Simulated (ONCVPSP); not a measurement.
# Pseudopotential generation for fluorine: ONCV, PBE

Do these settings give a usable potential? It is generated, then checked for transferability, scattering, ghosts and hardness.

The numbers are computed with ONCVPSP 4.0.1.1 (patched build) (PBE, scalar-relativistic, spin-unpolarised reference atom).

### 1 Settings

The settings as typed:

- element: fluorine (F, Z = 9)
- type: optimised norm-conserving Vanderbilt (ONCV)
- frozen core: [He]
- valence charge: 7
- reference configuration: 2s2 2p5
- partial waves: 2s: rc 0.70 bohr, ncon 4, nbas 7, qcut 9.2 1/bohr, local; 2p: rc 1.70 bohr, ncon 5, nbas 8, qcut 7.1 1/bohr, 2 projectors, debl 0.5 Ha; d scattering state at 0.43 Ha: rc 1.40 bohr, ncon 5, nbas 8, qcut 6.8 1/bohr, 2 projectors, debl 3.7 Ha
- local potential: the s channel
- core correction: polynomial model core, fcfact 0.35

The nodes and maxima of the atom's own shells, from an earlier all-electron run, set the scale for the radii.

All-electron outer shells of the reference configuration (PBE, scalar-relativistic, ld1.x):

| shell | level (eV) | outermost node (bohr) | outermost maximum (bohr) |
| --- | --- | --- | --- |
| 1s | -663.37 | – | 0.11 |
| 2s | -29.90 | 0.24 | 0.76 |
| 2p | -11.11 | – | 0.71 |

### 2 Generation

The input, F.dat:

```
# ATOM AND REFERENCE CONFIGURATION
# atsym  z   nc   nv     iexc    psfile
  F 9.00    1    2        4      upf
#
#   n    l    f
    1    0    2.00
    2    0    2.00
    2    1    5.00
#
# PSEUDOPOTENTIAL AND OPTIMIZATION
# lmax
    2
#
#   l,   rc,      ep,       ncon, nbas, qcut
    0    0.70    0.00    4    7    9.20
    1    1.70    0.00    5    8    7.10
    2    1.40    0.43    5    8    6.80
#
# LOCAL POTENTIAL
# lloc, lpopt,  rc(5),   dvloc0
    0    5    0.70    0.00
#
# VANDERBILT-KLEINMAN-BYLANDER PROJECTORs
# l, nproj, debl
    0    0    1.50
    1    2    0.50
    2    2    3.70
#
# MODEL CORE CHARGE
# icmod, fcfact, rcfact
    1    0.35    0.00
#
# LOG DERIVATIVE ANALYSIS
# epsh1, epsh2, depsh
   -3.00    5.00    0.02
#
# OUTPUT GRID
# rlmax, drl
    6.00    0.01
#
# TEST CONFIGURATIONS
# ncnf
    4
# nvcnf
#   n    l    f
    2
    2    0    2.00
    2    1    4.00
#
    2
    2    0    2.00
    2    1    3.00
#
    2
    2    0    2.00
    2    1    2.00
#
    2
    2    0    2.00
    2    1    4.50
#
```

Command:

```sh
oncvpsp.x < F.dat > F.out
```

What the program wrote to F.out (without the consistency checks and plot data):

```text
ONCVPSP  (Optimized Norm-Conservinng Vanderbilt PSeudopotential)
scalar-relativistic version 4.0.1.1, modified

#   n    l    f        energy (Ha)
    1    0    2.00    -2.4378532E+01
    2    0    2.00    -1.0987895E+00
    2    1    5.00    -4.0834358E-01

Reference configufation results
  iterations    20
  all-electron total energy (Ha)   -9.97443626D+01

Begin loop to  construct optimized pseudo wave functions
and semi-local pseudopoentials for all angular momenta

Calculating optimized projector #   1

 for l=   0

    Fraction of norm inside rc  0.270631
    Optimizing pswf for qcut=   9.21 a_B^-1,  ecut=  42.41 Ha
    Residual kinetic energy error=  4.78D-03 Ha

    Energy error per electron        Cutoff
         Ha          eV             Ha
         0.01000     0.27211       36.48
         0.00100     0.02721       98.17
         0.00010     0.00272      223.45
         0.00001     0.00027      263.26

   Wellstate for l =  1  n =  3
     eigenvalue =   0.0917
     asymptotic potential =   0.5917
     half-point radius = 12.7185

Calculating optimized projector #   1

 for l=   1

    Fraction of norm inside rc  0.848461
    Optimizing pswf for qcut=   7.09 a_B^-1,  ecut=  25.12 Ha
    Residual kinetic energy error=  6.33D-04 Ha

    Energy error per electron        Cutoff
         Ha          eV             Ha
         0.01000     0.27211       19.32
         0.00100     0.02721       24.05
         0.00010     0.00272       57.21
         0.00001     0.00027       69.14

Calculating optimized projector #   2

 for l=   1

    Fraction of norm inside rc  0.023508
    Optimizing pswf for qcut=   7.09 a_B^-1,  ecut=  25.12 Ha
    Residual kinetic energy error=  4.92D-05 Ha

    Energy error per electron        Cutoff
         Ha          eV             Ha
         0.01000     0.27211       11.87
         0.00100     0.02721       18.61
         0.00010     0.00272       23.67
         0.00001     0.00027       36.60

   Wellstate for l =  2  n =  3
     eigenvalue =   0.4300
     asymptotic potential =   0.9300
     half-point radius =  5.7142

   Wellstate for l =  2  n =  5
     eigenvalue =   4.1300
     asymptotic potential =   4.6300
     half-point radius =  3.1639

Calculating optimized projector #   1

 for l=   2

    Fraction of norm inside rc  0.009483
    Optimizing pswf for qcut=   6.81 a_B^-1,  ecut=  23.21 Ha
    Residual kinetic energy error=  1.06D-05 Ha

    Energy error per electron        Cutoff
         Ha          eV             Ha
         0.01000     0.27211        1.73
         0.00100     0.02721        6.52
         0.00010     0.00272       14.90
         0.00001     0.00027       23.45

Calculating optimized projector #   2

 for l=   2

    Fraction of norm inside rc  0.147651
    Optimizing pswf for qcut=   6.81 a_B^-1,  ecut=  23.21 Ha
    Residual kinetic energy error=  3.06D-03 Ha

    Energy error per electron        Cutoff
         Ha          eV             Ha
         0.01000     0.27211       18.64
         0.00100     0.02721       27.35
         0.00010     0.00272       57.06
         0.00001     0.00027      113.79

Construct Vanderbilt / Kleinmman-Bylander projectors

B matrix Hermiticity error, ll=   1
   1   2    9.9928E-06

  Orthonormal projector coefficients -5.9144E+00 -2.5645E+00

B matrix Hermiticity error, ll=   2
   1   2   -2.2959E-05

  Orthonormal projector coefficients -4.5825E+00 -2.6588E+00

Model core correction analysis
  based on d2Exc/dn_idn_j

d2excae - all-electron derivatives

   -5.385864D-02   -4.523892D-02
   -4.532400D-02   -4.263048D-02

d2excps - pseudofunction derivatives with no core correction

   -5.227714D-02   -4.667570D-02
   -4.676000D-02   -4.249411D-02

rms 2nd derivative error    1.289010E-03

Polynomial model core charge

d2excps - pseudofunction derivatives with core correction

   -5.124208D-02   -4.637918D-02
   -4.646318D-02   -4.247215D-02

rms 2nd derivative error    1.538620E-03

Pseudoatom total energy  -23.499460

Diagnostic tests using Vanderbilt-Kleinman-Bylander pseudopotentials
  1 or more projectors used as specified by nproj input data

   l    rcore       rmatch      e in        delta e   norm test  slope test

   0   0.7004018   0.7216675  -1.0987895  -0.0000328   0.9999990   0.9999022

   1   1.7078368   1.7596904  -0.4083436  -0.0000011   1.0000466   1.0000521
   1   1.7078368   1.7596904   0.0916564   0.0000001   1.0000850   1.0000850

   2   1.4018870   1.4444513   0.4300000   0.0000093   1.0000339   1.0000339
   2   1.4018870   1.4444513   4.1300000  -0.0000009   1.0002118   1.0002118

 Testing for bound ghosts
   n   l    E NL Schr. Eq   E Basis Diag.   E Cutoff

   2   1       -0.408345       -0.407271    103.79

 Testing for highly-localized positive-energy ghosts
       l    <radius>/rc     E Basis Diag.   E Cutoff

Test configuration 0

   n   l     f        eae           eps        diff
   1   0  2.0000  -24.37853201
   2   0  2.0000   -1.09878951   -1.09882228   -3.28D-05
   2   1  5.0000   -0.40834358   -0.40834466   -1.08D-06

    Total energies and differences
      AE_ref= -9.97443626D+01  AE_tst= -9.97443626D+01  dif=  0.00D+00
      PS_ref= -2.34994605D+01  PS_tst= -2.34994605D+01  dif=  2.91D-13
      PSP excitation error= -2.91D-13

Test configuration 1

   n   l     f        eae           eps        diff
   1   0  2.0000  -25.14104769
   2   0  2.0000   -1.74146106   -1.74073192    7.29D-04
   2   1  4.0000   -1.04032161   -1.03239761    7.92D-03

    Total energies and differences
      AE_ref= -9.97443626D+01  AE_tst= -9.90317940D+01  dif=  7.13D-01
      PS_ref= -2.34994605D+01  PS_tst= -2.27898031D+01  dif=  7.10D-01
      PSP excitation error=  2.91D-03

Test configuration 2

   n   l     f        eae           eps        diff
   1   0  2.0000  -26.10145694
   2   0  2.0000   -2.49865894   -2.48930181    9.36D-03
   2   1  3.0000   -1.80083139   -1.76852879    3.23D-02

    Total energies and differences
      AE_ref= -9.97443626D+01  AE_tst= -9.76211871D+01  dif=  2.12D+00
      PS_ref= -2.34994605D+01  PS_tst= -2.13975074D+01  dif=  2.10D+00
      PSP excitation error=  2.12D-02

Test configuration 3

   n   l     f        eae           eps        diff
   1   0  2.0000  -27.24451375
   2   0  2.0000   -3.35182559   -3.32051689    3.13D-02
   2   1  2.0000   -2.67390524   -2.59223602    8.17D-02

    Total energies and differences
      AE_ref= -9.97443626D+01  AE_tst= -9.53928083D+01  dif=  4.35D+00
      PS_ref= -2.34994605D+01  PS_tst= -1.92236080D+01  dif=  4.28D+00
      PSP excitation error=  7.57D-02

Test configuration 4

   n   l     f        eae           eps        diff
   1   0  2.0000  -24.73357002
   2   0  2.0000   -1.40406893   -1.40435506   -2.86D-04
   2   1  4.5000   -0.70677430   -0.70431946    2.45D-03

    Total energies and differences
      AE_ref= -9.97443626D+01  AE_tst= -9.94671589D+01  dif=  2.77D-01
      PS_ref= -2.34994605D+01  PS_tst= -2.32227473D+01  dif=  2.77D-01
      PSP excitation error=  4.90D-04
```

Wall time 3.6 s (1 thread of Neoverse-N1, shared host).

All-electron and pseudo partial waves u(r) = r·R(r), from the program's wave files:

| r (bohr) | 2p AE | 2p PS |
| --- | --- | --- |
| 0.085 | 0.1068 | 0.0322 |
| 0.170 | 0.3029 | 0.1233 |
| 0.255 | 0.4954 | 0.2600 |
| 0.340 | 0.6523 | 0.4228 |
| 0.425 | 0.7678 | 0.5910 |
| 0.510 | 0.8446 | 0.7449 |
| 0.595 | 0.8881 | 0.8692 |
| 0.680 | 0.9051 | 0.9538 |
| 0.765 | 0.9021 | 0.9941 |
| 0.850 | 0.8847 | 0.9930 |
| 0.935 | 0.8573 | 0.9585 |
| 1.020 | 0.8233 | 0.9026 |
| 1.105 | 0.7852 | 0.8376 |
| 1.190 | 0.7449 | 0.7738 |
| 1.275 | 0.7037 | 0.7166 |
| 1.360 | 0.6626 | 0.6669 |
| 1.445 | 0.6223 | 0.6232 |
| 1.530 | 0.5832 | 0.5833 |
| 1.615 | 0.5457 | 0.5456 |
| 1.700 | 0.5098 | 0.5098 |
| 1.785 | 0.4758 | 0.4758 |
| 1.870 | 0.4436 | 0.4436 |
| 1.955 | 0.4133 | 0.4133 |
| 2.040 | 0.3848 | 0.3848 |
| 2.125 | 0.3582 | 0.3581 |
| 2.210 | 0.3332 | 0.3332 |

Densities times 4π (e/bohr³); a dash where the program caps the true core:

| r (bohr) | pseudo valence | true core | model core |
| --- | --- | --- | --- |
| 0.085 | 3.049 | – | 96.75 |
| 0.255 | 8.756 | 63.1 | 43.22 |
| 0.425 | 14.57 | 3.731 | 3.731 |
| 0.595 | 15.73 | 0.2379 | 0.2379 |
| 0.765 | 12.04 | 0.01597 | 0.01597 |
| 0.935 | 7.433 | 0.001108 | 0.001108 |
| 1.105 | 4.107 | 7.967e-05 | 7.967e-05 |
| 1.275 | 2.257 | 5.904e-06 | 5.904e-06 |
| 1.445 | 1.297 | 3.968e-07 | 3.968e-07 |
| 1.615 | 0.769 | 0 | 0 |
| 1.785 | 0.462 | 0 | 0 |
| 1.955 | 0.2812 | 0 | 0 |
| 2.125 | 0.1734 | 0 | 0 |

### 3 Transferability, from the output's test configurations

Energies count from the reference configuration 2s2 2p5; the error is all-electron less pseudo.

```tsv
valence configuration	charge	ΔE all-electron (eV)	error AE − PS (meV)
2s2 2p4	+1	19.390	+79
2s2 2p3	+2	57.774	+577
2s2 2p2	+3	118.412	+2060
2s2 2p4.5	+0.5	7.543	+13
```

### 4 Scattering by logarithmic derivatives

Taken from the files of the generation run. The phase is arctan(r·R′/R) of the radial function R, unwrapped, with energies in Ha. A pole is an energy at which the radial function vanishes at the test radius. The pseudo phase is shifted by a multiple of π to meet the all-electron one at the reference energy. Levels narrower than the energy grid can be missing from the poles. The last column is the largest difference on the grid between −0.5 and +0.5 Ha.

| channel | radius (bohr) | reference (Ha) | poles AE | poles PS | window around the reference with phases within 0.05 rad (Ha) | largest difference near zero (rad) |
| --- | --- | --- | --- | --- | --- | --- |
| s | 0.71 | -1.10 | none | none | the whole range | 0.001 |
| p | 1.73 | -0.41 | -0.04 | -0.04 | the whole range | 0.000 |
| d | 1.42 | 0.43 | none | none | the whole range | 0.000 |

Phases (rad) along the scan:

| E (Ha) | s AE | s PS | p AE | p PS |
| --- | --- | --- | --- | --- |
| -2.98 | -0.163 | -0.167 | 1.250 | 1.250 |
| -2.54 | -0.296 | -0.298 | 1.208 | 1.208 |
| -2.10 | -0.424 | -0.425 | 1.147 | 1.147 |
| -1.66 | -0.544 | -0.544 | 1.043 | 1.043 |
| -1.22 | -0.654 | -0.654 | 0.807 | 0.807 |
| -0.78 | -0.752 | -0.752 | -0.054 | -0.054 |
| -0.34 | -0.840 | -0.841 | -1.284 | -1.284 |
| 0.10 | -0.917 | -0.918 | -1.659 | -1.659 |
| 0.54 | -0.986 | -0.987 | -1.877 | -1.877 |
| 0.98 | -1.046 | -1.048 | -2.140 | -2.140 |
| 1.42 | -1.099 | -1.102 | -2.654 | -2.653 |
| 1.86 | -1.145 | -1.149 | -3.531 | -3.528 |
| 2.30 | -1.187 | -1.192 | -4.098 | -4.096 |
| 2.74 | -1.224 | -1.230 | -4.347 | -4.345 |
| 3.18 | -1.258 | -1.265 | -4.477 | -4.475 |
| 3.62 | -1.288 | -1.296 | -4.559 | -4.556 |
| 4.06 | -1.316 | -1.324 | -4.616 | -4.613 |
| 4.50 | -1.341 | -1.351 | -4.661 | -4.658 |
| 4.94 | -1.364 | -1.375 | -4.700 | -4.695 |

### 5 Plane-wave cutoff and ghosts

Read off the output, the cutoffs (Ha) at which the residual kinetic energy of the hardest occupied pseudo-wave falls to 1 and 0.1 mHa per electron: 98 Ha and 223 Ha.

The program's own ghost test: no bound ghost flagged; no localised positive-energy state flagged.

Cutoff (Ha) at which the first wave of each channel reaches a given error (Ha per electron):

| error | s | p | d |
| --- | --- | --- | --- |
| 1.0e-02 | 36.5 | 19.3 | 1.7 |
| 3.2e-03 | 46.3 | 21.7 | 3.4 |
| 1.0e-03 | 98.2 | 24.1 | 6.5 |
| 3.2e-04 | 193.2 | 34.2 | 10.4 |
| 1.0e-04 | 223.4 | 57.2 | 14.9 |
| 3.2e-05 | 244.9 | 64.5 | 19.2 |
| 1.0e-05 | 263.3 | 69.1 | 23.4 |

### 6 Summary of results

| quantity | value |
| --- | --- |
| cutoffs for 1 and 0.1 mHa per electron, occupied waves | 98 Ha and 223 Ha |
| bound ghosts | none found |
| GHOST(+) flags | none at low energy |
| largest test error (AE − PS) | +2060 meV, for 2s2 2p2 |
| largest phase difference near zero energy, channels read | 0.001 rad |
| rms error of d²Exc/dn², without and with the model core | 1.29 and 1.54 mHa |

In words: By total energies transferability is poor: the largest error is 2060 meV on 118.4 eV, for 2s2 2p2. That test lies far up in energy; among those under 40 eV, nearer to bonding, the largest error is 79 meV. By its cutoff, 98 Ha for the looser tolerance, it is very hard. At the looser tolerance the 2s wave is the slowest; 2p needs 24 Ha. The program's ghost test flags no bound state. Near zero energy the phases of the channels with partial waves agree within 0.001 rad.
